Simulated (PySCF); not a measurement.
# C₇H₉F: runs on many settings, part 2 of 2

PySCF 2.14.0. Atoms count from 0. The steps go on from the part before.

## (5) Indirect couplings: HCTH407/6-31G* in tetrahydrofuran

Job settings and geometry (Å):

```
{"job": {"kind": "j", "xc": "HCTH407", "basis": "6-31G*", "solvent": "tetrahydrofuran"}, "charge": 0, "multiplicity": 1}
C     -1.942738     1.128530    -0.520768
C     -1.545615     0.020313    -1.131342
C     -0.596583    -0.952709    -0.587408
C     -0.692895    -2.242517    -0.930433
C      0.451582    -0.528271     0.338385
C      1.026659     0.669327     0.349024
C      2.123956     1.069013     1.280576
F      2.438370     0.078731     2.176630
H     -1.568908     1.412321     0.448548
H     -2.676587     1.782323    -0.961105
H     -1.984003    -0.251646    -2.083483
H     -1.438814    -2.590342    -1.624522
H     -0.028590    -2.986486    -0.525236
H      0.808253    -1.287318     1.022315
H      0.740149     1.444748    -0.346890
H      1.834747     1.948040     1.871476
H      3.044020     1.297973     0.726953
```

With the program's defaults for keys left out, this is: HCTH407/6-31G* indirect spin-spin coupling, non-relativistic, IEF-PCM tetrahydrofuran.

Log:

```text
coarse grid: 14272 points
cycle   1  E = -371.8330055047  dE =  7.731e-01  |g| = 7.181e-01  |ddm| = 3.901e+00
cycle   2  E = -371.7336065505  dE =  9.940e-02  |g| = 1.027e+00  |ddm| = 1.903e+00
cycle   3  E = -371.9436734440  dE = -2.101e-01  |g| = 1.872e-01  |ddm| = 1.200e+00
cycle   4  E = -371.9514140605  dE = -7.741e-03  |g| = 5.252e-02  |ddm| = 2.098e-01
cycle   5  E = -371.9519486010  dE = -5.345e-04  |g| = 2.884e-02  |ddm| = 7.408e-02
cycle   6  E = -371.9521726498  dE = -2.240e-04  |g| = 5.175e-03  |ddm| = 3.307e-02
cycle   7  E = -371.9521769352  dE = -4.285e-06  |g| = 3.544e-03  |ddm| = 7.711e-03
cycle   8  E = -371.9521804351  dE = -3.500e-06  |g| = 3.199e-04  |ddm| = 3.502e-03
final grid: 138408 points
cycle   9  E = -371.8823337022  dE = -1.008e-04  |g| = 7.664e-03  |ddm| = 5.176e-02
cycle  10  E = -371.8823263834  dE =  7.319e-06  |g| = 9.324e-03  |ddm| = 1.950e-02
cycle  11  E = -371.8823479332  dE = -2.155e-05  |g| = 2.100e-03  |ddm| = 1.188e-02
cycle  12  E = -371.8823490962  dE = -1.163e-06  |g| = 2.855e-04  |ddm| = 2.033e-03
cycle  13  E = -371.8823491126  dE = -1.636e-08  |g| = 1.341e-04  |ddm| = 3.421e-04
cycle  14  E = -371.8823491162  dE = -3.637e-09  |g| = 2.763e-05  |ddm| = 1.452e-04
cycle  15  E = -371.8823491163  dE = -5.355e-11  |g| = 2.268e-05  |ddm| = 4.997e-05
converged SCF energy = -371.8823491163

Indirect spin-spin couplings (Hz)
  i      j    bonds     total        FC       PSO       DSO        SD
  0 C    1 C    1     83.922    91.538    -7.778     0.161         -
  0 C    2 C    2     -3.723    -3.689    -0.015    -0.019         -
  0 C    3 C    3      9.091     8.606     0.573    -0.089         -
  0 C    4 C    3      2.414     2.520    -0.118     0.012         -
  0 C    5 C    4     -0.502    -0.471    -0.073     0.042         -
  0 C    6 C    5      0.174     0.179     0.006    -0.011         -
  0 C    8 H    1    157.110   156.333     0.024     0.754         -
  0 C    9 H    1    156.763   155.962     0.132     0.669         -
  0 C   10 H    2     -3.877    -2.276    -1.101    -0.500         -
  0 C   11 H    4     -2.184    -2.203     0.283    -0.263         -
  0 C   12 H    4     -0.933    -0.877     0.309    -0.364         -
  0 C   13 H    4     -1.097    -0.927     0.109    -0.279         -
  0 C   14 H    5      0.913     0.743    -0.190     0.361         -
  0 C   15 H    6     -0.595    -0.580    -0.026     0.010         -
  0 C   16 H    6     -0.593    -0.539     0.089    -0.143         -
  1 C    2 C    1     64.223    66.072    -2.122     0.274         -
  1 C    3 C    2     -2.603    -2.575    -0.009    -0.019         -
  1 C    4 C    2      1.155     1.163    -0.024     0.016         -
  1 C    5 C    3      2.152     2.263    -0.137     0.026         -
  1 C    6 C    4     -0.449    -0.434     0.016    -0.032         -
  1 C    8 H    2     -5.059    -3.306    -1.313    -0.440         -
  1 C    9 H    2     -4.121    -2.418    -1.214    -0.489         -
  1 C   10 H    1    151.470   150.480     0.023     0.967         -
  1 C   11 H    3      6.994     7.042    -0.138     0.091         -
  1 C   12 H    3      9.795    10.039     0.217    -0.460         -
  1 C   13 H    3      4.278     4.446     0.207    -0.375         -
  1 C   14 H    4     -0.571    -0.743    -0.113     0.284         -
  1 C   15 H    5      0.765     0.832     0.059    -0.126         -
  1 C   16 H    5      0.795     0.851     0.103    -0.159         -
  2 C    3 C    1     83.643    90.832    -7.390     0.201         -
  2 C    4 C    1     66.763    68.620    -2.145     0.288         -
  2 C    5 C    2     -2.436    -2.416    -0.029     0.009         -
  2 C    6 C    3      4.970     4.951     0.060    -0.042         -
  2 C    7 F    4      0.700     0.853    -0.051    -0.123     0.021
  2 C    8 H    3      6.109     6.182    -0.164     0.091         -
  2 C    9 H    3     10.085    10.340     0.165    -0.419         -
  2 C   10 H    2      0.763     1.227    -0.343    -0.121         -
  2 C   11 H    2     -4.523    -2.858    -1.280    -0.385         -
  2 C   12 H    2     -4.535    -2.874    -1.283    -0.378         -
  2 C   13 H    2      0.180     0.627    -0.371    -0.076         -
  2 C   14 H    3      5.673     5.725    -0.179     0.127         -
  2 C   15 H    4     -2.974    -2.883     0.116    -0.207         -
  2 C   16 H    4     -2.889    -2.806     0.108    -0.191         -
  3 C    4 C    2     -2.365    -2.325    -0.030    -0.010         -
  3 C    5 C    3      8.861     8.361     0.572    -0.072         -
  3 C    6 C    4     -1.295    -1.311     0.063    -0.048         -
  3 C    7 F    5     -0.199    -0.182     0.131    -0.103    -0.044
  3 C    8 H    4     -2.860    -2.848     0.275    -0.287         -
  3 C    9 H    4     -2.479    -2.462     0.317    -0.334         -
  3 C   10 H    3      5.006     5.190    -0.192     0.009         -
  3 C   11 H    1    157.513   156.684     0.118     0.711         -
  3 C   12 H    1    158.173   157.350     0.108     0.716         -
  3 C   13 H    3      5.247     5.424    -0.226     0.049         -
  3 C   14 H    4     -2.768    -2.760     0.262    -0.269         -
  3 C   15 H    5      3.170     3.261     0.151    -0.241         -
  3 C   16 H    5      3.284     3.359     0.105    -0.180         -
  4 C    5 C    1     91.284    98.541    -7.491     0.233         -
  4 C    6 C    2     -2.516    -2.296    -0.215    -0.005         -
  4 C    7 F    3      9.613    11.670    -2.119     0.103    -0.041
  4 C    8 H    4     -0.545    -0.713    -0.121     0.289         -
  4 C    9 H    4     -0.999    -0.840     0.142    -0.300         -
  4 C   10 H    3      4.162     4.335     0.211    -0.384         -
  4 C   11 H    3     10.009    10.254     0.195    -0.440         -
  4 C   12 H    3      7.073     7.119    -0.179     0.133         -
  4 C   13 H    1    152.747   151.648    -0.035     1.133         -
  4 C   14 H    2     -5.146    -3.586    -1.226    -0.335         -
  4 C   15 H    3      6.985     7.178     0.134    -0.328         -
  4 C   16 H    3      7.341     7.529     0.118    -0.306         -
  5 C    6 C    1     56.848    58.157    -1.567     0.258         -
  5 C    7 F    2     11.226    13.708    -2.968    -0.032     0.518
  5 C    8 H    5      0.890     0.695    -0.236     0.431         -
  5 C    9 H    5      0.190     0.293     0.061    -0.164         -
  5 C   10 H    4     -1.036    -0.870     0.081    -0.247         -
  5 C   11 H    4     -0.849    -0.811     0.282    -0.320         -
  5 C   12 H    4     -2.069    -2.113     0.249    -0.206         -
  5 C   13 H    2     -4.864    -3.285    -1.287    -0.292         -
  5 C   14 H    1    153.219   152.262    -0.101     1.058         -
  5 C   15 H    2     -5.567    -5.395    -0.112    -0.060         -
  5 C   16 H    2     -5.923    -5.770    -0.089    -0.064         -
  6 C    7 F    1   -189.551  -228.149    22.629     0.810    15.159
  6 C    9 H    6     -0.157    -0.106     0.093    -0.145         -
  6 C   11 H    5      0.710     0.790     0.148    -0.228         -
  6 C   12 H    5      0.556     0.591     0.081    -0.116         -
  6 C   13 H    3      5.659     5.693    -0.053     0.018         -
  6 C   14 H    2      9.074     9.187    -0.039    -0.074         -
  6 C   15 H    1    153.945   153.224    -0.335     1.055         -
  6 C   16 H    1    152.959   152.241    -0.335     1.053         -
  7 F    9 H    7     -0.401    -0.079     0.390    -0.702    -0.010
  7 F   10 H    6     -0.197     0.187     0.435    -0.822     0.004
  7 F   11 H    6     -0.198     0.179     0.370    -0.711    -0.036
  7 F   13 H    4      1.295     1.582    -1.662     1.437    -0.063
  7 F   14 H    3     20.079    22.992    -0.907    -1.937    -0.070
  7 F   15 H    2     38.885    34.940     8.004    -1.056    -3.003
  7 F   16 H    2     38.851    34.903     7.986    -1.065    -2.974
  8 H    9 H    2     -4.645    -3.353     1.971    -3.263         -
  8 H   10 H    3     15.049    16.802     1.404    -3.157         -
  8 H   11 H    5      0.645     1.131     0.664    -1.150         -
  8 H   12 H    5      0.633     1.060     0.622    -1.049         -
  8 H   13 H    5      0.198     0.414     0.272    -0.488         -
  8 H   14 H    6      0.221    -0.454    -1.247     1.922         -
  8 H   15 H    7      0.561     0.221    -0.532     0.872         -
  9 H   10 H    3     10.379    11.028    -0.097    -0.552         -
  9 H   11 H    5      0.955     1.293     0.487    -0.824         -
  9 H   12 H    5      1.200     1.745     0.806    -1.352         -
  9 H   13 H    5     -0.348     0.255     0.819    -1.423         -
  9 H   14 H    6     -0.225    -0.112     0.068    -0.181         -
 10 H   11 H    4     -0.805    -1.279    -0.962     1.436         -
 10 H   12 H    4     -1.985    -1.234     0.897    -1.648         -
 10 H   13 H    4     -0.209     0.455     1.057    -1.721         -
 10 H   14 H    5      0.177     0.404     0.293    -0.520         -
 10 H   15 H    6     -0.574    -0.230     0.517    -0.862         -
 10 H   16 H    6     -0.576    -0.276     0.462    -0.763         -
 11 H   12 H    2     -5.102    -3.801     2.019    -3.320         -
 11 H   13 H    4     -1.946    -1.229     0.821    -1.538         -
 11 H   14 H    5      0.631     1.033     0.598    -1.000         -
 11 H   15 H    6     -1.956    -1.583     0.555    -0.928         -
 11 H   16 H    6     -1.329    -0.992     0.476    -0.813         -
 12 H   13 H    4     -0.797    -1.333    -1.096     1.632         -
 12 H   14 H    5      0.637     1.083     0.650    -1.096         -
 12 H   15 H    6     -1.834    -1.509     0.501    -0.826         -
 12 H   16 H    6     -1.430    -1.229     0.266    -0.467         -
 13 H   14 H    3     13.845    15.467     1.336    -2.958         -
 13 H   15 H    4     -3.804    -3.219     0.750    -1.336         -
 13 H   16 H    4     -3.988    -3.466     0.629    -1.151         -
 14 H   15 H    3      2.698     2.907     0.068    -0.277         -
 14 H   16 H    3      2.284     2.532     0.134    -0.382         -
 15 H   16 H    2    -17.708   -16.762     1.134    -2.079         -
```

Run time: 42 s. Hardware: 1 thread, shared host.

The basis is not made for couplings: without tight functions at the nuclei these values are rough.


| pair | bonds | J (Hz) | Fermi contact (Hz) | dihedral (°) |
| --- | --- | --- | --- | --- |
| C6–F7 | 1 | -189.6 | -228.1 | – |
| C3–H12 | 1 | 158.2 | 157.3 | – |
| C3–H11 | 1 | 157.5 | 156.7 | – |
| C0–H8 | 1 | 157.1 | 156.3 | – |
| C0–H9 | 1 | 156.8 | 156.0 | – |
| C6–H15 | 1 | 153.5 | 152.7 | – |
| C5–H14 | 1 | 153.2 | 152.3 | – |
| C4–H13 | 1 | 152.7 | 151.6 | – |
| C1–H10 | 1 | 151.5 | 150.5 | – |
| F7–H15 | 2 | 38.9 | 34.9 | – |
| H15–H16 | 2 | -17.7 | -16.8 | – |
| C5–F7 | 2 | 11.2 | 13.7 | – |
| C6–H14 | 2 | 9.1 | 9.2 | – |
| C5–H15 | 2 | -5.7 | -5.6 | – |
| C4–H14 | 2 | -5.1 | -3.6 | – |
| H11–H12 | 2 | -5.1 | -3.8 | – |
| C1–H8 | 2 | -5.1 | -3.3 | – |
| C5–H13 | 2 | -4.9 | -3.3 | – |
| F7–H14 | 3 | 20.1 | 23.0 | 178 |
| H8–H10 | 3 | 15.0 | 16.8 | 177 |
| H13–H14 | 3 | 13.8 | 15.5 | 177 |
| H9–H10 | 3 | 10.4 | 11.0 | -2 |
| C2–H9 | 3 | 10.1 | 10.3 | -177 |
| C4–H11 | 3 | 10.0 | 10.3 | -179 |
| C1–H12 | 3 | 9.8 | 10.0 | -178 |
| C4–F7 | 3 | 9.6 | 11.7 | -3 |
| C0–C3 | 3 | 9.1 | 8.6 | 150 |
| H13–H15 | 4 | -3.9 | -3.3 | – |
| C2–H15 | 4 | -2.9 | -2.8 | – |
| C3–H8 | 4 | -2.9 | -2.8 | – |
| C3–H14 | 4 | -2.8 | -2.8 | – |
| C3–H9 | 4 | -2.5 | -2.5 | – |
| C0–H11 | 4 | -2.2 | -2.2 | – |
| C5–H12 | 4 | -2.1 | -2.1 | – |
| H10–H12 | 4 | -2.0 | -1.2 | – |
| H11–H13 | 4 | -1.9 | -1.2 | – |

The spin-dipole term was solved for some atoms only; pairs without it lack that part.

Shifts (PBE0/pcSseg-1, scaled to CDCl3) and these couplings together give the proton spectrum at 300 MHz below.

1H NMR δ 6.52 (m, 1H), 6.48 (ddd, J = 15.0, 10.4, 2.0 Hz, 1H), 5.88 (m, 1H), 5.65 (dd, J = 15.0, 4.6 Hz, 1H), 5.41 (ddt, J = 10.4, 4.6, 1.1 Hz, 1H), 5.25 (m, 2H), 5.18 (m, 1H), 5.12 (m, 1H).

## (6) Nuclear shieldings: PBE0/pcSseg-0

The job, as its differences from that of step 5:

```diff
@@ -1,2 +1,2 @@
-{"job": {"kind": "j", "xc": "HCTH407", "basis": "6-31G*", "solvent": "tetrahydrofuran"}, "charge": 0, "multiplicity": 1}
+{"job": {"kind": "nmr", "xc": "PBE0", "basis": "pcSseg-0", "pop": false}, "charge": 0, "multiplicity": 1}
 C     -1.942738     1.128530    -0.520768
```

With the program's defaults for keys left out, this is: GIAO PBE0/pcSseg-0 NMR shielding, non-relativistic, gas phase.

Log:

```text
coarse grid: 14272 points
cycle   1  E = -370.6795751190  dE =  9.593e-01  |g| = 4.700e-01  |ddm| = 4.193e+00
cycle   2  E = -370.6582106551  dE =  2.136e-02  |g| = 6.178e-01  |ddm| = 1.103e+00
cycle   3  E = -370.7258428710  dE = -6.763e-02  |g| = 7.903e-02  |ddm| = 6.323e-01
cycle   4  E = -370.7271083268  dE = -1.265e-03  |g| = 3.707e-02  |ddm| = 1.258e-01
cycle   5  E = -370.7274409102  dE = -3.326e-04  |g| = 1.374e-02  |ddm| = 5.373e-02
cycle   6  E = -370.7274911678  dE = -5.026e-05  |g| = 1.914e-03  |ddm| = 1.689e-02
cycle   7  E = -370.7274919836  dE = -8.158e-07  |g| = 8.074e-04  |ddm| = 2.621e-03
final grid: 138408 points
cycle   8  E = -370.6727964283  dE = -4.342e-05  |g| = 5.709e-03  |ddm| = 3.608e-02
cycle   9  E = -370.6727979392  dE = -1.511e-06  |g| = 5.177e-03  |ddm| = 1.288e-02
cycle  10  E = -370.6728047210  dE = -6.782e-06  |g| = 1.082e-03  |ddm| = 6.735e-03
cycle  11  E = -370.6728050213  dE = -3.003e-07  |g| = 1.295e-04  |ddm| = 1.202e-03
cycle  12  E = -370.6728050239  dE = -2.643e-09  |g| = 9.166e-05  |ddm| = 2.599e-04
cycle  13  E = -370.6728050261  dE = -2.214e-09  |g| = 1.538e-05  |ddm| = 1.211e-04
cycle  14  E = -370.6728050262  dE = -6.014e-11  |g| = 4.085e-06  |ddm| = 2.049e-05
converged SCF energy = -370.6728050262

GIAO shielding tensors (ppm)
atom      isotropic    diamagn.    paramagn.     s11        s22        s33       span
  0 C       63.324     258.219    -194.895    -51.222     62.764    178.430    229.652
  1 C       46.358     258.423    -212.065    -72.681     54.955    156.801    229.483
  2 C       41.906     264.034    -222.128    -71.212     34.437    162.494    233.706
  3 C       65.485     253.503    -188.018    -31.603     68.806    159.251    190.854
  4 C       55.733     258.797    -203.064    -54.734     57.835    164.097    218.831
  5 C       54.049     263.319    -209.270    -50.289     56.636    155.800    206.089
  6 C      106.788     241.174    -134.385     76.164     86.761    157.440     81.277
  7 F      458.711     473.360     -14.649    401.915    474.942    499.277     97.362
  8 H       27.224      33.092      -5.868     24.044     26.844     30.785      6.741
  9 H       27.443      29.298      -1.855     25.048     27.580     29.702      4.654
 10 H       26.484      30.617      -4.132     25.030     25.588     28.836      3.806
 11 H       27.803      30.461      -2.658     25.347     27.096     30.967      5.620
 12 H       27.731      30.828      -3.097     25.218     26.916     31.059      5.841
 13 H       26.454      32.745      -6.290     23.720     24.781     30.863      7.143
 14 H       27.295      34.862      -7.567     24.732     26.296     30.858      6.126
 15 H       27.626      27.024       0.602     23.219     27.710     31.949      8.730
 16 H       27.703      26.857       0.845     23.373     27.680     32.055      8.683
```

Run time: 23 s. Hardware: 1 thread, shared host.

Key values: δ C2 153.9, C1 149.5, C5 141.8, C4 140.1, H13 6.84, H10 6.81 ppm.

## (7) Side by side: NMR shifts

Shifts (ppm) of some atoms, chosen among heavy atoms and hydrogens apart, with basis size and wall time:

| run | C1 | C4 | C0 | C3 | H8 | H9 | F7 | functions | time |
| --- | --- | --- | --- | --- | --- | --- | --- | --- | --- |
| PBE0/pcSseg-1 | 145.4 | 133.9 | 126.0 | 122.1 | 5.88 | 5.63 | -261.9 | 181 | 66 s |
| PBE0/pcSseg-0 | 149.5 | 140.1 | 132.5 | 130.3 | 6.07 | 5.85 | -287.0 | 90 | 23 s |

## (8) What came out

This closing draws on all 2 parts.

| quantity | value |
| --- | --- |
| 13C shifts against TMS (PBE0/pcSseg-1) | 151.9, 145.4, 138.5, 133.9, 126.0, 122.1, 86.3 ppm |
| 1H shifts against TMS (PBE0/pcSseg-1, means over atoms taken as alike) | 6.80, 6.77, 6.13, 5.88, 5.63, 5.45, 5.39, 5.32 ppm |
| 19F shifts against CFCl3 (PBE0/pcSseg-1) | -261.9 ppm |
| lowest singlet (PBE0/def2-SVPD) | 5.13 eV (241 nm), f = 0.186 |
| brightest single state of those computed | state 2, 5.27 eV, f = 0.209 |
| lowest triplet | 2.97 eV |
| largest coupling of the table (HCTH407/6-31G*) | 1J(C,F) C6–F7, -189.6 Hz |
| range of the shift of F7 | -287.0 to -261.9 ppm |
| property runs in this session | 5, of which 1 failed and 0 gave unsound results |

What this shows: Single values in the summary come from the first run of each kind that ended normally (PBE0/pcSseg-1; PBE0/def2-SVPD; HCTH407/6-31G*), which need not be the best level. The first singlet state (HOMO→LUMO 0.57, HOMO→LUMO+1 0.34) lies at 5.13 eV and is bright; of the 6 states computed, the strongest absorption comes from state 2 at 5.27 eV. The lowest triplet lies 2.16 eV below the lowest singlet (triplets in Tamm-Dancoff, singlets in full TDDFT). In the run at HCTH407/6-31G*, the largest coupling of the table is C6–F7, -189.6 Hz, of which the Fermi-contact term gives -228.1 Hz. Couplings across rotatable bonds belong to this one conformer; where others are populated, the observed values are averages. Across the 2 runs the shift of F7 moves most, between -287.0 (PBE0/pcSseg-0) and -261.9 ppm (PBE0/pcSseg-1). Couplings from bases without tight functions are rough.
